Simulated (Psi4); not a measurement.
**PBE/cc-pVQZ (density fitting, sweep point 3) run of GeH2S (SMILES [SH][GeH])**

What is the vertical singlet–triplet gap of GeH2S at PBE/cc-pVQZ (density fitting, sweep point 3)? 

The calculation is run with Psi4 1.11.

### 1 The system as given

The species is GeH2S (4 atoms), meant as a singlet with charge 0. SMILES: `[SH][GeH]`. The shape is that of a PBE0-D4/def2-TZVP optimisation.

Bond lengths: S1–Ge2 2.225 Å, S1–H3 1.342 Å, Ge2–H4 1.595 Å. Angles: S1–Ge2–H4 93.7°, Ge2–S1–H3 100.2°.

### 2 A single-point energy at PBE/cc-pVQZ (density fitting, sweep point 3)

The input, input.in:

```
memory 1600 MB

molecule mol {
  S     -0.83771559    -2.27107286     0.51343859
  Ge    -1.59058248     1.39442891    -1.40520035
  H      1.47247460    -1.81810550     1.45735679
  H      1.06051430     2.58117691    -0.60357852
  units bohr
  symmetry c1
}

set globals {
  basis cc-pVQZ
  reference rks
  puream true
  scf_type df
  dft_radial_points 99
  dft_spherical_points 590
}

energy("pbe")
```

Launch:

```console
$ psi4 input.in input.out -n 1
```

input.out (excerpt; [...] marks lines left out):

```text
[...]
  Running in c1 symmetry.
[...]
  Nuclear repulsion =  147.947927365054511
[...]
  Multiplicity = 1
[...]
  Nalpha       = 25
  Nbeta        = 25
[...]
    Number of basis functions: 187
[...]
   @DF-RKS iter   1: -2474.35652775349172   -1.64745e+00   1.44768e-02 ADIIS/DIIS
[...]
   @DF-RKS iter  10: -2475.97378096620560   -8.33402e-08   5.85344e-07 DIIS
[...]
    Orbital Energies [Eh]
    ---------------------
    Doubly Occupied:
       1A   -397.081434     2A    -88.097593     3A    -49.186398
       4A    -43.801521     5A    -43.799104     6A    -43.797581
       7A     -7.693835     8A     -5.982778     9A     -5.716231
      10A     -5.711964    11A     -5.711164    12A     -4.203561
      13A     -4.196312    14A     -4.191249    15A     -1.108219
      16A     -1.106499    17A     -1.102479    18A     -1.098900
      19A     -1.097070    20A     -0.671906    21A     -0.461580
      22A     -0.375286    23A     -0.273568    24A     -0.257042
      25A     -0.223818
[...]
  @DF-RKS Final Energy: -2475.97378096620560
   => Energetics <=
    Nuclear Repulsion Energy =            147.9479273650545110
    One-Electron Energy =               -3740.4016453520853247
    Two-Electron Energy =                1221.3674979045865712
    DFT Exchange-Correlation Energy =    -104.8875608837614237
    Empirical Dispersion Energy =           0.0000000000000000
    VV10 Nonlocal Energy =                  0.0000000000000000
    Total Energy =                      -2475.9737809662055952
[...]
 Multipole Moments:
 ------------------------------------------------------------------------------------
     Multipole            Electronic (a.u.)      Nuclear  (a.u.)        Total (a.u.)
 ------------------------------------------------------------------------------------
 L = 1.  Multiply by 2.5417464519 to convert [e a0] to [Debye]
 Dipole X            :         -3.6962255            3.9383739            0.2421484
 Dipole Y            :          5.6339910           -5.4256735            0.2083175
 Dipole Z            :         -4.1968759            4.2278567            0.0309808
 Magnitude           :                                                    0.3209234
[...]
```

It took 25 s on 1 thread of Intel Xeon Platinum 8375C at 2.90GHz (Ice Lake), shared host; peak memory 1.3 GiB.

### 3 The triplet

The input, job.in:

```
memory 1600 MB

molecule mol {
  0 3
  S     -0.83771559    -2.27107286     0.51343859
  Ge    -1.59058248     1.39442891    -1.40520035
  H      1.47247460    -1.81810550     1.45735679
  H      1.06051430     2.58117691    -0.60357852
  units au
  symmetry c1
}

set reference uks
set puream true
set scf_type df
set dft_radial_points 99
set dft_spherical_points 590
set maxiter 150

energy("pbe/cc-pVQZ")
print_variables()
```

Launch:

```console
$ psi4 -n 1 job.in job.out
```

job.out (excerpt; [...] marks lines left out):

```text
[...]
  Running in c1 symmetry.
[...]
  Nuclear repulsion =  147.947927365054511
[...]
  Multiplicity = 3
[...]
  Nalpha       = 26
  Nbeta        = 24
[...]
    Number of basis functions: 187
[...]
   @DF-UKS iter   1: -2474.12591839306469   -1.41684e+00   1.46307e-02 DIIS/ADIIS
[...]
   @DF-UKS iter  11: -2475.89051378034674   -1.81174e-07   3.72178e-07 DIIS
[...]
   @S^2 Observed:                2.002814263E+00
[...]
    Orbital Energies [Eh]
    ---------------------
    Alpha Occupied:
       1A   -397.097274     2A    -88.092424     3A    -49.201231
       4A    -43.815142     5A    -43.814449     6A    -43.814144
       7A     -7.688879     8A     -5.999352     9A     -5.712710
      10A     -5.708158    11A     -5.703969    12A     -4.215851
      13A     -4.213284    14A     -4.212351    15A     -1.123084
      16A     -1.121679    17A     -1.120193    18A     -1.118628
      19A     -1.117995    20A     -0.674632    21A     -0.485546
      22A     -0.384141    23A     -0.284519    24A     -0.272702
      25A     -0.255300    26A     -0.147072
    Alpha Virtual:
[...]
  @DF-UKS Final Energy: -2475.89051378034674
   => Energetics <=
    Nuclear Repulsion Energy =            147.9479273650545110
    One-Electron Energy =               -3739.8951192174736207
    Two-Electron Energy =                1220.9405090208058482
    DFT Exchange-Correlation Energy =    -104.8838309487337739
    Empirical Dispersion Energy =           0.0000000000000000
    VV10 Nonlocal Energy =                  0.0000000000000000
    Total Energy =                      -2475.8905137803467369
[...]
 Multipole Moments:
 ------------------------------------------------------------------------------------
     Multipole            Electronic (a.u.)      Nuclear  (a.u.)        Total (a.u.)
 ------------------------------------------------------------------------------------
 L = 1.  Multiply by 2.5417464519 to convert [e a0] to [Debye]
 Dipole X            :         -3.7903285            3.9383739            0.1480455
 Dipole Y            :          5.7943257           -5.4256735            0.3686522
 Dipole Z            :         -4.3108456            4.2278567           -0.0829889
 Magnitude           :                                                    0.4058436
[...]
```

It took 36 s on 1 thread of Intel Xeon Platinum 8375C at 2.90GHz (Ice Lake), shared host; peak memory 1.3 GiB.

### 4 Results

Level: PBE/cc-pVQZ (density fitting, sweep point 3).

| quantity | value |
| --- | --- |
| singlet: total energy | -2475.97378 Eh |
| singlet: dipole moment | 0.82 D |
| singlet: HOMO energy | -6.09 eV |
| singlet: LUMO energy | -3.39 eV |
| singlet: HOMO–LUMO gap | 2.70 eV |
| triplet: total energy | -2475.89051 Eh |
| triplet: dipole moment | 1.03 D |
| triplet: HOMO energy (highest over α and β) | -4.00 eV |
| triplet: ⟨S²⟩ | 2.003 |
| vertical energy of the triplet above the singlet | 2.266 eV |

What this shows: At this shape the triplet lies 2.27 eV (52 kcal/mol) above the singlet.
